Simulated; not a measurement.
# NaFe: one candidate structure, part 3 of 3

Where does NaFe go from the start given, caesium chloride type (Pm-3m, No. 221)?

DFT PBE, scalar-relativistic, plane waves, PAW. Earlier steps stand in the parts before.

## Step 4: The relaxation

input.yaml reads:

```yaml
crystal:
  lattice:
    - [3.4017364959, 0.0, 0.0]
    - [0.0, 3.4017364959, 0.0]
    - [0.0, 0.0, 3.4017364959]
  atoms:
    - { symbol: Na, position: [0.0, 0.0, 0.0] }
    - { symbol: Fe, position: [0.5, 0.5, 0.5], spin: 3.43 }
basis:
  ecutwfc: 420
kpoints:
  mp_grid: { grid: [16, 16, 16] }
hamiltonian:
  xc: pbe
scf:
  occupations: { method: gaussian, width: 0.1 }
output:
  forces: true
  stress: true
  eigenvalues: true
  populations: true
magnetization:
  spin_polarized: true
relax:
  adjacent_minimum: "off"
  f_tol: 0.01
  max_steps: 80
  cell: { stress_tol: 0.05 }
```

Run with:

```sh
dft run input.yaml --threads 1 --pin off --max-ram 2560MiB --backend cpu --events-out ev --progress --plain --runs-dir out
```

Standard output (excerpt; [...] marks lines left out):

```text
Warning: RAYON_NUM_THREADS=1 ignored (pool sized by the plan → 1); use --threads N
[...]
Pseudopotentials: kind: paw
Pseudopotential: Na, paw, valence charge 9, recommended cutoff 420 eV (normal), Na.paw
Pseudopotential: Fe, paw, valence charge 16, recommended cutoff 420 eV (normal), Fe.paw
Functional definition: PBE
[...]
Crystal: 2 atoms, lattice volume = 39.364 Å³
[...]
  F+E_penalty+E_count = -5964.61227299 eV   max|allowed force component| = 8.382e-30 eV/Å   (the final SCF, on the basis selected at the relaxed cell)
  cell:  # Å, volume = 39.3643 Å³
    - [3.4017364959, 0.0, 0.0]
    - [0.0, 3.4017364959, 0.0]
    - [0.0, 0.0, 3.4017364959]
  atoms:
    - { symbol: Na, position: [0.0, 0.0, 0.0] }
    - { symbol: Fe, position: [0.5, 0.5, 0.5] }
--- Löwdin populations: 2 sites ---
  site symbol       q [e]    m [muB]
     0     Na      8.8947    -0.1023
     1     Fe     15.8581     3.1946
  spilling = 0.009889 (of n_electrons = 25.000000)
```

Run time: 17 s. Hardware: 1 thread of AMD EPYC 9B14 (Zen 4), shared host; peak memory 0.52 GiB.

Step by step:

| step | E - E(step 1) (eV/cell) | largest force component (eV/Å) | pressure (GPa) | volume (Å³) |
| --- | --- | --- | --- | --- |
| 1 | 0.0000 | 0.0000 | -0.03 | 39.36 |
| 2 | 0.0000 | 0.0000 | -0.03 | 39.36 |

Step 1 is the start. Step 2 repeats the geometry before it on a plane-wave basis chosen anew for that cell, so its energy need not be comparable with the rows above.

|  | before | after | change |
| --- | --- | --- | --- |
| a (Å) | 3.402 | 3.402 | 0.0 % |
| b (Å) | 3.402 | 3.402 | 0.0 % |
| c (Å) | 3.402 | 3.402 | 0.0 % |
| volume (Å³/atom) | 19.68 | 19.68 | 0.0 % |
| shortest distance (Å) | 2.946 | 2.946 | 0.0 % |
| space group (0.01 Å) | Pm-3m | Pm-3m | same |

Forces and stress were held to the start's 48 operations: a distortion of lower symmetry was not tested.

Site by site:

```
atom  moment in the atom's sphere (μB)  Löwdin electrons
 Na1                             -0.04              8.89
 Fe2                              3.11             15.86
```

The Löwdin counts miss 0.25 of the 25 electrons, which the atomic orbitals do not span, so they are no charges.

## Step 5: Variant: xc revpbe, chi_scale 0.0, ecutwfc left out

input.yaml reads:

```yaml
crystal:
  lattice:
    - [3.4017364959, 0.0, 0.0]
    - [0.0, 3.4017364959, 0.0]
    - [0.0, 0.0, 3.4017364959]
  atoms:
    - { symbol: Na, position: [0.0, 0.0, 0.0] }
    - { symbol: Fe, position: [0.5, 0.5, 0.5], spin: 3.43 }
kpoints:
  mp_grid: { grid: [16, 16, 16] }
hamiltonian:
  xc: revpbe
scf:
  occupations: { method: gaussian, width: 0.1 }
  initial_density: { chi_scale: 0.0 }
output:
  forces: true
  eigenvalues: true
  stress: true
magnetization:
  spin_polarized: true
```

Run with:

```sh
dft run input.yaml --threads 1 --pin off --max-ram 2560MiB --backend cpu --events-out ev --progress --plain --runs-dir out
```

Standard output:

```text
Warning: RAYON_NUM_THREADS=1 ignored (pool sized by the plan → 1); use --threads N
Engine: dft, x86_64-unknown-linux-gnu
Pseudopotentials: kind: paw
Pseudopotential: Na, paw, valence charge 9, recommended cutoff 420 eV (normal), Na.paw
Pseudopotential: Fe, paw, valence charge 16, recommended cutoff 420 eV (normal), Fe.paw
Functional definition: revPBE
  parameter kappa = 1.245
  parameter beta = 0.06672455060314922
  exchange = pbe_x(kappa = kappa, mu = beta*pi^2/3)
  correlation = pbe_c(beta = beta)
Crystal: 2 atoms, lattice volume = 39.364 Å³
Basis set: ecut = 420 eV, 751 PW (Γ), exchange–correlation on 48×48×48 points (8 copies of the dense FFT grid, shifted against one another)
Bands: 19, of which v1, the nominal top of the filled ones, is band 13 counted from 1 (12 counted from 0)
Symmetry: 48 space group operations
Space group: Pm-3m (ITA 221), of the structure as read, at distance tolerance 3.4e-5 Å
Magnetic group: BNS 221.92 (UNI 1594), of the structure as read, at distance tolerance 3.4e-5 Å
k-points: 165 of 4096
Non-local potential: Na, projectors of the file, l = 0: 3, l = 1: 2, l = 2: 1
Non-local potential: Fe, projectors of the file, l = 0: 3, l = 1: 2, l = 2: 3, l = 3: 1
PAW form: soft (Blöchl's): semilocal exchange-correlation on the pseudo side does not see the compensation charge
PAW frozen core: Na, regenerated for the run's functional, and the local potential with it (the file was generated under x = pbe(κ = 0.804, μ = 0.2195149727645171), c = pbe(β = 0.06672455060314922))
PAW frozen core: Fe, regenerated for the run's functional, and the local potential with it (the file was generated under x = pbe(κ = 0.804, μ = 0.2195149727645171), c = pbe(β = 0.06672455060314922))
PAW one-centre angular grid: Na, 110 points (default); XC on 64 Gauss nodes
PAW one-centre angular grid: Fe, 590 points (default); XC on 64 Gauss nodes
Initial density: superposition of atomic densities (chi_scale 0, normalization cell)
Starting moments: Σ|m| = 3.43 μB on 1 of 2 sites
Initial wavefunctions: pseudopotential atomic-orbital guess
Functional: x = revpbe(κ = 1.245, μ = 0.2195149727645171), c = pbe(β = 0.06672455060314922)
iter 1 solved again at ethr=5.52e-4 eV; its pass at ethr=3.10e-3 eV (dr2=1.38e-1 eV) is discarded
SCF iter   1: F=—  HF=-5969.495062 eV  |F-HF|=—  |Δ(HF+E_count)|=         —  Δρ=1.83e-2 (↑1.26e-2 ↓1.83e-2)  dr2=1.38e-1  dr2_m=4.31e-2  M=3.197 μB ∫|m|=3.377 μB  β_m=0.30  ethr=5.52e-4  ⟨swp⟩=1.0  Hψ=34815  notcnv=0
Mixer restart at iter 1: flushing history
preconditioner: auto → none  [metal: Δε(μ)=0.010 eV  Ē_g=7.465 eV  σ=0.100 eV  W_gap=0.06  n_scr=6 (ndim 8)  ℏωp=17.8 eV  f_vac=0.000  D(μ)=2.08/eV (n_scr^D=18)  sad-step TF]
SCF iter   2: F=—  HF=-5969.733197 eV  |F-HF|=—  |Δ(HF+E_count)|=   2.38e-1  Δρ=1.65e-2 (↑6.74e-3 ↓1.65e-2)  dr2=9.34e-2  dr2_m=2.66e-2  M=3.152 μB ∫|m|=3.363 μB  β_m=0.65  ethr=5.52e-4  ⟨swp⟩=2.1  Hψ=9610  notcnv=0
SCF iter   3: F=—  HF=-5970.042488 eV  |F-HF|=—  |Δ(HF+E_count)|=   3.09e-1  Δρ=8.78e-3 (↑2.07e-3 ↓8.78e-3)  dr2=1.62e-2  dr2_m=8.59e-3  M=3.013 μB ∫|m|=3.315 μB  β_m=0.82  ethr=3.73e-4  ⟨swp⟩=2.6  Hψ=12574  notcnv=0  defer=125
SCF iter   4: F=—  HF=-5970.065601 eV  |F-HF|=—  |Δ(HF+E_count)|=   2.31e-2  Δρ=8.67e-3 (↑7.97e-3 ↓8.67e-3)  dr2=8.56e-2  dr2_m=4.08e-4  M=3.000 μB ∫|m|=3.336 μB  β_m=0.61  ethr=6.47e-5  ⟨swp⟩=2.1  Hψ=13502  notcnv=0  defer=419  recentre
SCF iter   5: F=—  HF=-5970.057950 eV  |F-HF|=—  |Δ(HF+E_count)|=   7.65e-3  Δρ=3.75e-3 (↑5.43e-4 ↓3.75e-3)  dr2=3.72e-3  dr2_m=1.24e-3  M=2.995 μB ∫|m|=3.315 μB  β_m=0.64  ethr=6.47e-5  ⟨swp⟩=2.0  Hψ=13324  notcnv=0  defer=383
SCF iter   6: F=—  HF=-5970.059689 eV  |F-HF|=—  |Δ(HF+E_count)|=   1.74e-3  Δρ=5.09e-4 (↑2.87e-4 ↓5.09e-4)  dr2=1.63e-4  dr2_m=1.96e-5  M=2.994 μB ∫|m|=3.319 μB  β_m=0.65  ethr=1.49e-5  ⟨swp⟩=2.3  Hψ=9743  notcnv=0  defer=451
SCF iter   7: F=—  HF=-5970.059816 eV  |F-HF|=—  |Δ(HF+E_count)|=   1.27e-4  Δρ=3.05e-4 (↑1.46e-4 ↓3.05e-4)  dr2=5.78e-5  dr2_m=7.51e-6  M=2.995 μB ∫|m|=3.319 μB  β_m=0.82  ethr=6.54e-7  ⟨swp⟩=2.5  Hψ=10149  notcnv=0  defer=450
SCF iter   8: F=—  HF=-5970.059885 eV  |F-HF|=—  |Δ(HF+E_count)|=   6.86e-5  Δρ=1.34e-4 (↑7.08e-5 ↓1.34e-4)  dr2=1.42e-5  dr2_m=7.16e-7  M=2.998 μB ∫|m|=3.319 μB  β_m=0.91  ethr=2.31e-7  ⟨swp⟩=2.0  Hψ=7553  notcnv=0  defer=449
SCF iter   9: F=—  HF=-5970.059889 eV  |F-HF|=—  |Δ(HF+E_count)|=   4.68e-6  Δρ=2.35e-5 (↑8.81e-6 ↓2.35e-5)  dr2=2.85e-7  dr2_m=3.63e-8  M=2.998 μB ∫|m|=3.318 μB  β_m=0.96  ethr=5.69e-8  ⟨swp⟩=2.0  Hψ=7655  notcnv=0  defer=448
SCF iter  10: F=—  HF=-5970.059889 eV  |F-HF|=—  |Δ(HF+E_count)|=   7.04e-8  Δρ=7.18e-6 (↑7.32e-7 ↓7.18e-6)  dr2=2.23e-8  dr2_m=4.32e-9  M=2.998 μB ∫|m|=3.318 μB  β_m=0.98  ethr=1.14e-9  ⟨swp⟩=2.0  Hψ=7813  notcnv=0  defer=448
SCF iter  11: F=-5970.059889 eV  HF=-5970.059889 eV  |F-HF|=1.35e-9  |Δ(HF+E_count)|=   3.89e-9  Δρ=2.08e-6 (↑1.25e-7 ↓2.08e-6)  dr2=1.85e-9  dr2_m=3.91e-10  M=2.998 μB ∫|m|=3.318 μB  ethr=8.90e-11  ⟨swp⟩=5.7  Hψ=22450  notcnv=0
SCF 1 converged in 11 iterations: F = -5970.059889 eV  dr2 = 1.85e-9
SCF converged after 11 iterations
Magnetization: 2.9984 μB (13.9992 up, 11.0008 down)
Absolute magnetization: 3.3184 μB (∫|ρ↑−ρ↓|, with the PAW one-centre terms)
Spin contamination: 0.1410 ħ² per cell (⟨S²⟩ above its minimum at these occupations)
Per-site moments (μB) at R_I (Å): [(-0.04603617531154265, 1.2152209667523992), (3.122301468858562, 1.2152209667523992)]
Free energy (F): -5970.059889 eV
Harris-Foulkes:  -5970.059889 eV  (|F-HF|=1.35e-9)
Internal energy: -5970.053480 eV  (E = F + TS)
E sigma→0 (E₀):  -5970.056684 eV
Entropy (-TS):   -0.006410 eV (-3.205 meV/atom)
Fermi energy:    7.345415 eV
--- Per-component energies (eV) ---
  E_band       = -574.286213
  E_kinetic    = 464.837350
  E_local      = -4106.510725  (includes V_loc(G=0)·N_el)
  E_nonlocal   = 344.596223
  E_hartree    = 1633.883494
  E_xc         = -153.033680
  E_vxc        = -196.073497  (∫ρ·V_xc dr)
  E_paw        = -1641.204100  (= ΣΔE_a)
  E_vpaw       = -348.900486  (= ΣTr[D̂ρ^β])
  E_aug_tail   = 0.000762  (compensation charges beyond the density's cutoff)
  E_ewald      = -2512.570451
  E_core_change = -0.052352  (= ΣΔE_core)
  E_smearing   = -0.006410  (= −TS)
  E_closure    = 0.000000  (closes the sum)
  Σ components = -5970.059889   (vs F -5970.059889, Δ=0.00e0)
--- Forces (eV/Å), atoms counted from 1 ---
  atom   1  Na    -0.00000000     0.00000000     0.00000000
  atom   2  Fe     0.00000000    -0.00000000     0.00000000
  max |Σ_I F_I| component: 3.34e-29 eV/Å
--- Stress (GPa, compression-positive) ---
        1.741743       0.000000       0.000000
        0.000000       1.741743       0.000000
        0.000000       0.000000       1.741743
  P = ⅓ Tr σ = 1.7417 GPa (17.417 kbar)
--- Band table (eV; the first three rows and the last of 330) ---
  k-point 0 ↑: bands = ["-81.5817", "-47.5975", "-47.5975", "-47.5975", "-44.3189", "-16.1073", "-16.1073", "-16.1073", "1.8523", "4.4854", "4.4854", "4.7127", "4.7127", "4.7127", "14.3375", "14.3375", "14.3375", "15.8668", "15.8668"]
  k-point 1 ↑: bands = ["-81.5817", "-47.5978", "-47.5975", "-47.5975", "-44.3188", "-16.1096", "-16.1071", "-16.1071", "1.9057", "4.4901", "4.4983", "4.7041", "4.7041", "4.7137", "13.5863", "14.3875", "14.3875", "15.8969", "16.5334"]
  k-point 2 ↑: bands = ["-81.5816", "-47.5984", "-47.5975", "-47.5975", "-44.3185", "-16.1161", "-16.1066", "-16.1066", "2.0644", "4.5033", "4.5366", "4.6799", "4.6799", "4.7164", "12.3741", "14.5345", "14.5345", "15.9873", "17.4591"]
  k-point 164 ↓: bands = ["-78.1679", "-44.3264", "-44.2418", "-44.2418", "-44.2418", "-16.1707", "-16.1707", "-16.1707", "7.0251", "7.0251", "7.0251", "7.8657", "7.8657", "10.3426", "10.3426", "10.3426", "12.9341", "14.3711", "14.3711"]
```

Wall time 10 s (1 thread of AMD EPYC 9B14 (Zen 4), shared host); peak memory 0.51 GiB.

```
    run     ending   energy change  pressure (GPa)  gap (eV)  abs. moment (μB)  force (eV/Å)  cycles  time
 step 4  converged               -             0.0      0.00              3.29          0.00       -  17 s
variant  converged  not comparable             1.7      0.00              3.32          0.00      11  10 s
```

Total energies don't compare across a change of functional; the pressure goes from 0.0 to 1.7 GPa. At this fixed cell a higher pressure means that this functional prefers a larger volume than the reference.

## Step 6: Results

What follows sums up all 3 parts. Changes of volume or cell count from the first structure of part 1.

Formation energies count from the elements, computed with the same settings in runs not shown here.

| quantity | value |
| --- | --- |
| cell | a = 3.402 Å, b = 3.402 Å, c = 3.402 Å, α = 90.00°, β = 90.00°, γ = 90.00° |
| space group | Pm-3m (No. 221) |
| volume | 19.68 Å³/atom |
| gap on the mesh | none (metal) |
| formation energy from the elements | +1.146 eV/atom |
| largest moment | 3.11 μB |

**Reading.** The space group stayed Pm-3m, and from the first guess the volume went from 16.22 to 19.68 Å³/atom. The formation energy of +1.15 eV/atom is positive, so the elements lie lower than this structure; another structure of the compound can lie lower.
